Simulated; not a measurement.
# Hg2Pb: what a guessed cell relaxes into

Where does this trial cell of Hg2Pb go when cell and atoms are let free, and does the end survive a random kick?

Program: an electronic-structure code. Level of theory: DFT PBE, scalar-relativistic, plane waves, PAW. These are calculated values, not measurements.

### 1 The system as given

Symmetry: P-3m1, No. 164, trigonal system. The conventional cell has a = 3.499 Å, b = 3.499 Å, c = 8.054 Å, α = 90.00°, β = 90.00°, γ = 120.00°. Around Hg (site symmetry 3m) lie 9 Hg at 3.23 to 3.50 Å and 3 Pb at 3.43 Å. Pb (site symmetry -3m) has 6 Hg at 3.43 Å and 6 Pb at 3.50 Å as nearest neighbours.

Structure file:

```cif
data_structure
_symmetry_space_group_name_H-M 'P 1'
_symmetry_Int_Tables_number 1
_cell_length_a 3.4989
_cell_length_b 3.4989
_cell_length_c 8.0542
_cell_angle_alpha 90.000
_cell_angle_beta 90.000
_cell_angle_gamma 120.000
_cell_volume 85.39
loop_
_atom_site_label
_atom_site_type_symbol
_atom_site_fract_x
_atom_site_fract_y
_atom_site_fract_z
_atom_site_occupancy
Hg1 Hg 0.33333 0.66667 0.34349 1
Hg2 Hg 0.66667 0.33333 0.65651 1
Pb1 Pb 0.00000 0.00000 0.00000 1
```

The start is the relaxed end of an invented cell (made as: close-packed layers stacked ABC|A (P-3m1, No. 164)), taken up again for a closer look.

### 2 A first look at the guess

input.yaml

```yaml
crystal:
  lattice:
    - [3.4988908, 0.0, 0.0]
    - [-1.7494454, 3.0301283, 0.0]
    - [0.0, 0.0, 8.0542194]
  atoms:
    - { symbol: Hg, position: [0.3333333, 0.6666667, 0.343494] }
    - { symbol: Hg, position: [0.6666667, 0.3333333, 0.656506] }
    - { symbol: Pb, position: [0.0, 0.0, 0.0] }
basis:
  ecutwfc: 420
kpoints:
  mp_grid: { grid: [6, 6, 2] }
hamiltonian:
  xc: pbe
scf:
  occupations: { method: gaussian, width: 0.1 }
  lower_state_search: "off"
output:
  forces: true
  stress: true
  eigenvalues: true
```

Started as:

```
$ dft run input.yaml --threads 1 --pin off --max-ram 3072MiB --backend cpu --events-out ev --progress --plain --runs-dir out
```

Output, shortened:

```text
Warning: RAYON_NUM_THREADS=1 ignored (pool sized by the plan → 1); use --threads N
[...]
Pseudopotentials: kind: paw
Pseudopotential: Hg, paw, valence charge 20, recommended cutoff 420 eV (normal), Hg.paw
Pseudopotential: Pb, paw, valence charge 14, recommended cutoff 420 eV (normal), Pb.paw
Functional definition: PBE
[...]
Crystal: 3 atoms, lattice volume = 85.392 Å³
Basis set: ecut = 420 eV, 1653 PW (Γ), exchange–correlation on 48×48×108 points (8 copies of the dense FFT grid, shifted against one another)
Bands: 33, of which v1, the nominal top of the filled ones, is band 27 counted from 1 (26 counted from 0)
Symmetry: 12 space group operations
Space group: P-3m1 (ITA 164), of the structure as read, at distance tolerance 4.4e-5 Å
[...]
SCF iter   6: F=-39533.302823 eV  HF=-39533.302823 eV  |F-HF|=1.52e-8  |Δ(HF+E_count)|=   3.15e-8  Δρ=8.26e-6  dr2=5.83e-8  ethr=1.85e-10  ⟨swp⟩=7.8  Hψ=2349  notcnv=0
[...]
SCF converged after 6 iterations
Free energy (F): -39533.302823 eV
[...]
E sigma→0 (E₀):  -39533.300125 eV
Entropy (-TS):   -0.005395 eV (-1.798 meV/atom)
Fermi energy:    11.811966 eV
[...]
--- Forces (eV/Å), atoms counted from 1 ---
  atom   1  Hg    -0.00000000     0.00000000     0.03938622
  atom   2  Hg    -0.00000000    -0.00000000    -0.03938622
  atom   3  Pb    -0.00000000     0.00000000     0.00000000
[...]
--- Stress (GPa, compression-positive) ---
       -0.747542      -0.000000      -0.000000
       -0.000000      -0.747542      -0.000000
        0.000000      -0.000000       0.877283
  P = ⅓ Tr σ = -0.2059 GPa (-2.059 kbar)
--- Band table (eV; the first three rows and the last of 14) ---
[...]
```

It took 1.8 s on 1 thread of Arm Neoverse V2, shared host; peak memory 0.33 GiB.

Read-out: pressure -0.2 GPa, largest force 0.04 eV/Å, gap on this mesh none (metal). The relaxation goes to the converged mesh at once.

### 3 Full relaxation

input.yaml, as its differences from that of step 2:

```diff
@@ -12,3 +12,3 @@
 kpoints:
-  mp_grid: { grid: [6, 6, 2] }
+  mp_grid: { grid: [18, 18, 6] }
 hamiltonian:
@@ -17,3 +17,2 @@
   occupations: { method: gaussian, width: 0.1 }
-  lower_state_search: "off"
 output:
@@ -22 +21,10 @@
   eigenvalues: true
+  write_density: true
+  write_potential: true
+  elf: true
+  volumetric_format: npy
+relax:
+  adjacent_minimum: "off"
+  f_tol: 0.01
+  max_steps: 80
+  cell: { stress_tol: 0.05 }
```

Started as:

```
$ dft run input.yaml --threads 1 --pin off --max-ram 3072MiB --backend cpu --events-out ev --progress --plain --runs-dir out
```

Output, shortened:

```text
Warning: RAYON_NUM_THREADS=1 ignored (pool sized by the plan → 1); use --threads N
[...]
Pseudopotentials: kind: paw
Pseudopotential: Hg, paw, valence charge 20, recommended cutoff 420 eV (normal), Hg.paw
Pseudopotential: Pb, paw, valence charge 14, recommended cutoff 420 eV (normal), Pb.paw
Functional definition: PBE
[...]
Crystal: 3 atoms, lattice volume = 85.392 Å³
[...]
  F+E_penalty+E_count = -39533.23078018 eV   max|allowed force component| = 1.197e-3 eV/Å   (the final SCF, on the basis selected at the relaxed cell)
  cell:  # Å, volume = 85.3915 Å³
    - [3.498890789684103, 0.0, 0.0]
    - [-1.7494453948420514, 3.0301283089338287, 0.0]
    - [0.0, 0.0, 8.0542194]
  atoms:
    - { symbol: Hg, position: [0.3333333333333333, 0.6666666666666666, 0.343494] }
    - { symbol: Hg, position: [0.6666666666666665, 0.3333333333333333, 0.656506] }
    - { symbol: Pb, position: [0.0, 0.0, 0.0] }
```

Run time: 53 s. Hardware: 1 thread of Arm Neoverse V2, shared host; peak memory 0.65 GiB.

Relaxation path:

```
step  energy from step 1 (eV/cell)  largest force component (eV/Å)  pressure (GPa)  volume (Å³)
   1                        0.0000                          0.0012            0.02        85.39
   2                        0.0000                          0.0012            0.02        85.39
```

Step 1 is the start. Step 2 repeats the geometry before it on a plane-wave basis chosen anew for that cell, so its energy need not be comparable with the rows above.

|  | before | after | change |
| --- | --- | --- | --- |
| a (Å) | 3.499 | 3.499 | 0.0 % |
| b (Å) | 3.499 | 3.499 | 0.0 % |
| c (Å) | 8.054 | 8.054 | 0.0 % |
| volume (Å³/atom) | 28.46 | 28.46 | 0.0 % |
| shortest distance (Å) | 3.231 | 3.231 | 0.0 % |
| space group (0.01 Å) | P-3m1 | P-3m1 | same |

Forces and stress were held to the start's 12 operations: a distortion of lower symmetry was not tested.

Density in a lattice plane of the grid's cell (edges 3.50 and 8.05 Å, at 0.000 of the third edge), which holds Pb.

Ten even steps from '0' (0.03 e/Å³) to '9' (10.34 e/Å³):
```
5310000013
1100000001
0000000000
0000000000
0000000000
0000000000
0000000000
0000000000
0000000000
0000000000
0000000000
0000000000
0000000000
0000000000
0000000000
0000000000
0000000000
1100000001
5310000013
9620000026
```
Columns run along the first of these edges and rows up along the second, over one cell in 10 and 20 even steps from the bottom left corner. Atoms in the plane (fractional): Pb at (0.00, 0.00).

ELF in the same plane.

Values, 12 rows by 6 columns:
```
0.29 0.41 0.31 0.18 0.31 0.41
0.29 0.23 0.15 0.16 0.15 0.23
0.11 0.14 0.26 0.30 0.26 0.14
0.09 0.17 0.31 0.36 0.31 0.17
0.06 0.13 0.26 0.29 0.26 0.13
0.04 0.08 0.14 0.16 0.14 0.08
0.06 0.13 0.26 0.29 0.26 0.13
0.09 0.17 0.31 0.36 0.31 0.17
0.11 0.14 0.26 0.30 0.26 0.14
0.29 0.23 0.15 0.16 0.15 0.23
0.29 0.41 0.31 0.18 0.31 0.41
0.00 0.20 0.36 0.22 0.36 0.20
```
Columns run along the first of these edges and rows up along the second, over one cell in 6 and 12 even steps from the bottom left corner. Atoms in the plane (fractional): Pb at (0.00, 0.00).

Both are smooth fields of the valence electrons: close to the nuclei they are not physical.

### 4 Reference for the kick test

input.yaml

```yaml
crystal:
  lattice:
    - [3.4988907897, 0.0, 0.0]
    - [0.0, 6.0602566179, 0.0]
    - [0.0, 0.0, 8.0542194]
  atoms:
    - { symbol: Hg, position: [1.0, 0.3333333333, 0.343494] }
    - { symbol: Hg, position: [0.5, 0.8333333333, 0.343494] }
    - { symbol: Hg, position: [0.5, 0.1666666667, 0.656506] }
    - { symbol: Hg, position: [1.0, 0.6666666667, 0.656506] }
    - { symbol: Pb, position: [0.0, 0.0, 0.0] }
    - { symbol: Pb, position: [0.5, 0.5, 0.0] }
basis:
  ecutwfc: 420
kpoints:
  mp_grid: { grid: [6, 4, 4] }
hamiltonian:
  xc: pbe
scf:
  occupations: { method: gaussian, width: 0.2 }
  lower_state_search: "off"
output:
  forces: true
  stress: true
  eigenvalues: true
```

Started as:

```
$ dft run input.yaml --threads 1 --pin off --max-ram 3072MiB --backend cpu --events-out ev --progress --plain --runs-dir out
```

Output, shortened:

```text
Warning: RAYON_NUM_THREADS=1 ignored (pool sized by the plan → 1); use --threads N
[...]
Pseudopotentials: kind: paw
Pseudopotential: Hg, paw, valence charge 20, recommended cutoff 420 eV (normal), Hg.paw
Pseudopotential: Pb, paw, valence charge 14, recommended cutoff 420 eV (normal), Pb.paw
Functional definition: PBE
[...]
Crystal: 6 atoms, lattice volume = 170.783 Å³
[...]
  atom   3  Hg     0.00000000     0.00105297    -0.02633301
  atom   4  Hg     0.00000000     0.00105297    -0.02633301
  atom   5  Pb    -0.00000000     0.00000000     0.00000000
  atom   6  Pb    -0.00000000     0.00000000     0.00000000
[...]
--- Stress (GPa, compression-positive) ---
       -0.101361       0.000000       0.000000
        0.000000      -0.351706       0.123682
        0.000000       0.123682       0.637491
  P = ⅓ Tr σ = 0.0615 GPa (0.615 kbar)
--- Band table (eV; the first three rows and the last of 40) ---
[...]
```

Run time: 19 s. Hardware: 1 thread of Arm Neoverse V2, shared host; peak memory 0.58 GiB.

The cell holds 6 atoms, 2 times the relaxed one.

(Part 1 of 4 ends here.)
